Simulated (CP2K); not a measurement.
# C2H2FGaOS (SMILES O=[C]1C[S][Ga]1[F]) at PM6, part 2 of 2

CP2K 2026.2. Earlier steps stand in the parts before.

## 3. The doublet anion, same level

mol.inp reads:

```
&GLOBAL
   PROJECT mol
   RUN_TYPE ENERGY_FORCE
   PRINT_LEVEL MEDIUM
&END GLOBAL

&FORCE_EVAL
   METHOD Quickstep
   &DFT
      CHARGE -1
      MULTIPLICITY 2
      SPIN_POLARIZED T
      &QS
         METHOD PM6
         EPS_DEFAULT 1.0E-10
         &SE
            &COULOMB
               CUTOFF [angstrom] 50
               RC_RANGE [angstrom] 0
            &END COULOMB
            &EXCHANGE
               CUTOFF [angstrom] 50
               RC_RANGE [angstrom] 0
            &END EXCHANGE
         &END SE
      &END QS
      &POISSON
         PERIODIC NONE
         POISSON_SOLVER ANALYTIC
      &END POISSON
      &SCF
         SCF_GUESS ATOMIC
         EPS_SCF 1.0E-07
         MAX_SCF 50
         &OT
            MINIMIZER DIIS
            PRECONDITIONER FULL_ALL
         &END OT
         &OUTER_SCF
            EPS_SCF 1.0E-07
            MAX_SCF 10
         &END OUTER_SCF
      &END SCF
      &PRINT
         &MOMENTS
            PERIODIC F
            REFERENCE COM
            MAX_MOMENT 1
         &END MOMENTS
         &MO_CUBES
            NLUMO 1
            NHOMO -1
            WRITE_CUBE F
         &END MO_CUBES
         &HIRSHFELD OFF
         &END HIRSHFELD
      &END PRINT
   &END DFT
   &SUBSYS
      &CELL
         ABC 18.9 20.9 19.5
         PERIODIC NONE
      &END CELL
      &COORD
         UNIT bohr
         O      1.6622220     0.4495847     3.6972492
         C      0.7368798     0.3037546     1.6842373
         C      0.6531838    -1.9408243    -0.1220763
         S     -1.0837390    -1.2247504    -2.9581962
         Ga    -1.4559395     2.7198639    -0.9208824
         F     -2.8812276     5.6639249    -1.6528301
         H     -0.2283545    -3.5230920     0.8653245
         H      2.5969939    -2.4484614    -0.5928638
      &END COORD
      &TOPOLOGY
         &CENTER_COORDINATES
         &END CENTER_COORDINATES
      &END TOPOLOGY
   &END SUBSYS
   &PRINT
      &FORCES ON
      &END FORCES
   &END PRINT
&END FORCE_EVAL
```

On the command line:

```sh
$ OMP_NUM_THREADS=1 cp2k.psmp -i mol.inp > mol.out 2>&1
```

What it wrote:

```text
CP2K| version string:                                       CP2K version 2026.2
 CP2K| Input file name                                                   mol.inp

 GLOBAL| Basis set file name                                           BASIS_SET
 GLOBAL| Potential file name                                           POTENTIAL
 GLOBAL| Coordinate file name                                      __STD_INPUT__
 GLOBAL| Method name                                                        CP2K
 GLOBAL| Project name                                                        mol
 GLOBAL| Run type                                                   ENERGY_FORCE
 GLOBAL| FFT library                                                       FFTW3
 GLOBAL| Diagonalization library                                       ScaLAPACK
 GLOBAL| Global print level                                               MEDIUM
 GLOBAL| Total number of message passing processes                             1
 GLOBAL| Number of threads for this process                                    1
 GLOBAL| CPU model name                                                  UNKNOWN

 CELL| Volume [angstrom^3]:                                          7702.695000
 CELL| Vector a [angstrom]:      18.900     0.000     0.000   |a| =    18.900000
 CELL| Vector b [angstrom]:       0.000    20.900     0.000   |b| =    20.900000
 CELL| Vector c [angstrom]:       0.000     0.000    19.500   |c| =    19.500000
 CELL| Angle (b,c), alpha [degree]:                                    90.000000
 CELL| Angle (a,c), beta  [degree]:                                    90.000000
 CELL| Angle (a,b), gamma [degree]:                                    90.000000
 CELL| Numerically orthorhombic:                                             YES
 CELL| Periodicity                                                          NONE

 GENERATE|  Preliminary Number of Bonds generated:                             0
 GENERATE|  Achieved consistency in connectivity generation.

                                   2008 - 2015

 SEMIEMPIRICAL|                             Coulomb Integral cutoff/taper values
 SEMIEMPIRICAL| Cutoff [a.u.]                                             94.486
 SEMIEMPIRICAL| Taper  [a.u.]                                             94.486
 SEMIEMPIRICAL| Range  [a.u.]                                              0.000

 SEMIEMPIRICAL|                            Exchange Integral cutoff/taper values
 SEMIEMPIRICAL| Cutoff [a.u.]                                             94.486
 SEMIEMPIRICAL| Taper  [a.u.]                                             94.486
 SEMIEMPIRICAL| Range  [a.u.]                                              0.000

 ATOMIC KIND INFORMATION

  1. Atomic kind: O                                     Number of atoms:       1

     Orbital Basis Set                                             Oxygen_STO-6G

       Number of orbital shell sets:                                           2
       Number of orbital shells:                                               2
       Number of primitive Cartesian functions:                               12
       Number of Cartesian basis functions:                                    4
       Number of spherical basis functions:                                    4
       Norm type:                                                              2

     AE Potential information for                                         Oxygen
       Gaussian exponent of the core charge distribution:               3.753049
       Electronic configuration (s p d ...):                       2   4   0   0

  2. Atomic kind: C                                     Number of atoms:       2

     Orbital Basis Set                                             Carbon_STO-6G

       Number of orbital shell sets:                                           2
       Number of orbital shells:                                               2
       Number of primitive Cartesian functions:                               12
       Number of Cartesian basis functions:                                    4
       Number of spherical basis functions:                                    4
       Norm type:                                                              2

     AE Potential information for                                         Carbon
       Gaussian exponent of the core charge distribution:               3.373250
       Electronic configuration (s p d ...):                       2   2   0   0

  3. Atomic kind: S                                     Number of atoms:       1

     Orbital Basis Set                                             Sulfur_STO-6G

       Number of orbital shell sets:                                           3
       Number of orbital shells:                                               3
       Number of primitive Cartesian functions:                               18
       Number of Cartesian basis functions:                                   10
       Number of spherical basis functions:                                    9
       Norm type:                                                              2

     AE Potential information for                                         Sulfur
       Gaussian exponent of the core charge distribution:               1.922338
       Electronic configuration (s p d ...):                       2   4   0   0

  4. Atomic kind: Ga                                    Number of atoms:       1

     Orbital Basis Set                                            Gallium_STO-6G

[... 128 lines left out ...]
  Step     Update method      Time    Convergence         Total energy    Change
[... 14 lines left out ...]
  Total energy [eV]:                                        -1271.04115413058003
[... 2 lines left out ...]
  Heat of formation [kcal/mol]:                              -126.20311655180943
[... 1 line left out ...]
  outer SCF iter =    1 RMS gradient =   0.75E-03 energy =        -46.7099049733
[... 11 lines left out ...]

  Step     Update method      Time    Convergence         Total energy    Change
  ------------------------------------------------------------------------------
     1 OT DIIS     0.15E+00    0.0     0.00128245       -46.7099912103 -8.62E-05
     2 OT DIIS     0.15E+00    0.0     0.00121924       -46.7102365510 -2.45E-04
     3 OT SD       0.15E+00    0.0     0.00115756       -46.7110186331 -7.82E-04
[... 46 lines of this table left out ...]
    50 OT DIIS     0.15E+00    0.0     0.00000114       -46.7318504947 -2.40E-09

  Leaving inner SCF loop after reaching    50 steps.

  Core-core repulsion energy [eV]:                           2100.90995292419984
  Core Hamiltonian energy [eV]:                             -2125.44374726178785
  Two-electron integral energy [eV]:                        -2494.20905560429355
  Electronic energy [eV]:                                   -3372.54827506393440

  Total energy [eV]:                                        -1271.63832213973478

  Atomic reference energy [eV]:                              1265.56846946269093
  Heat of formation [kcal/mol]:                              -139.97413908167562

  outer SCF iter =    2 RMS gradient =   0.11E-05 energy =        -46.7318504947

  ----------------------------------- OT ---------------------------------------
  Minimizer      : DIIS                : direct inversion
                                         in the iterative subspace
                                         using   7 DIIS vectors
                                         safer DIIS on
  Preconditioner : FULL_ALL            : diagonalization, state selective
  Precond_solver : DEFAULT
  stepsize       :    0.15000000                  energy_gap     :    0.08000000
  eps_taylor     :   0.10000E-15                  max_taylor     :             4
  ----------------------------------- OT ---------------------------------------

  Step     Update method      Time    Convergence         Total energy    Change
  ------------------------------------------------------------------------------
     1 OT DIIS     0.15E+00    0.0     0.00000122       -46.7318504952 -4.67E-10
     2 OT DIIS     0.15E+00    0.0     0.00000113       -46.7318504954 -2.18E-10
     3 OT DIIS     0.15E+00    0.0     0.00000066       -46.7318504966 -1.20E-09
     4 OT DIIS     0.15E+00    0.0     0.00000048       -46.7318504972 -5.61E-10
     5 OT DIIS     0.15E+00    0.0     0.00000029       -46.7318504977 -4.85E-10
     6 OT DIIS     0.15E+00    0.0     0.00000014       -46.7318504978 -1.53E-10
     7 OT DIIS     0.15E+00    0.0     0.00000008       -46.7318504978 -2.38E-11

  *** SCF run converged in     7 steps ***

  Core-core repulsion energy [eV]:                           2100.90995292419984
  Core Hamiltonian energy [eV]:                             -2125.44381637928200
  Two-electron integral energy [eV]:                        -2494.20891753820342
  Electronic energy [eV]:                                   -3372.54827514838371

  Total energy [eV]:                                        -1271.63832222418409

  Atomic reference energy [eV]:                              1265.56846946269093
  Heat of formation [kcal/mol]:                              -139.97414102912094

  outer SCF iter =    3 RMS gradient =   0.80E-07 energy =        -46.7318504978
  outer SCF loop converged in   3 iterations or  107 steps

 POPULATION ANALYSIS

 # Atom  Element  Kind  Atomic population (alpha,beta)   Net charge  Spin moment
      1     O        1           3.313988     3.196591    -0.510578     0.117397
      2     C        2           2.011133     1.618279     0.370588     0.392854
      3     C        2           2.239446     2.168361    -0.407807     0.071085
[... 4 lines of this table left out ...]
      8     H        6           0.422120     0.419926     0.157955     0.002194
 # Total charge and spin        17.000000    16.000000    -1.000000

 SE_DIPOLE| Dipole type                                             non-periodic
 SE_DIPOLE| Moment [a.u.]          -0.33724710       0.47042229      -0.28108673
 SE_DIPOLE| Moment [Debye]         -0.85719655       1.19569408      -0.71445113
 SE_DIPOLE| Derivative [a.u.]       0.00000000       0.00000000       0.00000000

 *** WARNING in qs_scf_post_se.F:140 :: Printing of MO cube files not ***
 *** implemented for Semi-Empirical method.                           ***

 ENERGY| Total FORCE_EVAL ( QS ) energy [hartree]            -46.731850497852399

 FORCES| Atomic forces [hartree/bohr]
 FORCES|   Atom     x               y               z               |f|
 FORCES|      1  1.43765603E-02 -1.10214929E-03  2.89136905E-02   3.23094679E-02
 FORCES|      2 -2.59798380E-02  9.80893594E-03 -4.60541583E-02   5.37787384E-02
 FORCES|      3  8.62267453E-03 -1.34146640E-03  1.63012398E-02   1.84900099E-02
[... 5 lines of this table left out ...]
 FORCES| Sum     5.13478149E-16  1.38777878E-15  3.33066907E-16
 FORCES| Total atomic force                                       1.51674761E-15

 MEMORY| Estimated peak process memory [MiB]                                 140

 -------------------------------------------------------------------------------
 ----                             MULTIGRID INFO                            ----
 -------------------------------------------------------------------------------
 total grid count     :          5256              cutoff [a.u.]            1.00

 -------------------------------------------------------------------------------
 -                                                                             -
 -                                T I M I N G                                  -
 -                                                                             -
 -------------------------------------------------------------------------------
 SUBROUTINE                       CALLS  ASD         SELF TIME        TOTAL TIME
                                MAXIMUM       AVERAGE  MAXIMUM  AVERAGE  MAXIMUM
 CP2K                                 1  1.0    0.003    0.003    1.706    1.706
 qs_forces                            1  2.0    0.000    0.000    1.698    1.698
 qs_energies                          1  3.0    0.000    0.000    1.694    1.694
 scf_env_do_scf                       1  4.0    0.000    0.000    1.690    1.690
 scf_env_do_scf_inner_loop          107  5.0    0.007    0.007    1.661    1.661
 qs_scf_new_mos                     107  6.0    0.001    0.001    1.524    1.524
 qs_scf_loop_do_ot                  107  7.0    0.001    0.001    1.523    1.523
 ot_scf_mini                        107  8.0    0.001    0.001    1.455    1.455
 dbcsr_multiply_generic            4700 11.3    0.081    0.081    1.310    1.310
 ot_mini                            107  9.0    0.001    0.001    1.015    1.015
 qs_ot_get_derivative               214 10.0    0.001    0.001    0.785    0.785
 make_m2s                          9400 12.3    0.038    0.038    0.539    0.539
 qs_ot_get_derivative_diag          170 11.0    0.002    0.002    0.487    0.487
 multiply_cannon                   4700 12.3    0.226    0.226    0.375    0.375
 qs_ot_get_p                        220  8.9    0.001    0.001    0.319    0.319
 -------------------------------------------------------------------------------

 -------------------------------------------------------------------------------
```

Run time: 1.9 s. Hardware: 1 thread of Arm Neoverse V1, shared host.

## 4. Outcome

This closing draws on all 2 parts.

At PM6:

| quantity | value |
| --- | --- |
| singlet C2H2FGaOS: total energy | -46.64065 Eh |
| singlet C2H2FGaOS: dipole moment | 2.65 D |
| singlet C2H2FGaOS: HOMO energy | -9.58 eV |
| singlet C2H2FGaOS: LUMO energy | -1.97 eV |
| singlet C2H2FGaOS: HOMO–LUMO gap | 7.61 eV |
| singlet C2H2FGaOS: heat of formation at this unrelaxed shape | -82.7 kcal/mol |
| singlet C2H2FGaOS: largest force on an atom | 1.838 eV/Å |
| doublet anion: total energy | -46.73185 Eh |
| doublet anion: heat of formation at this unrelaxed shape | -140.0 kcal/mol |
| doublet anion: largest force on an atom | 2.765 eV/Å |
| vertical electron affinity (to the doublet anion) | 2.482 eV |

At fixed nuclei the extra electron is bound by 2.48 eV (239 kJ/mol). The largest force (singlet C2H2FGaOS) is 1.84 eV/Å: the shape isn't a stationary point for this species at this level. A minimal valence basis can't be trusted even for the sign of an electron affinity.
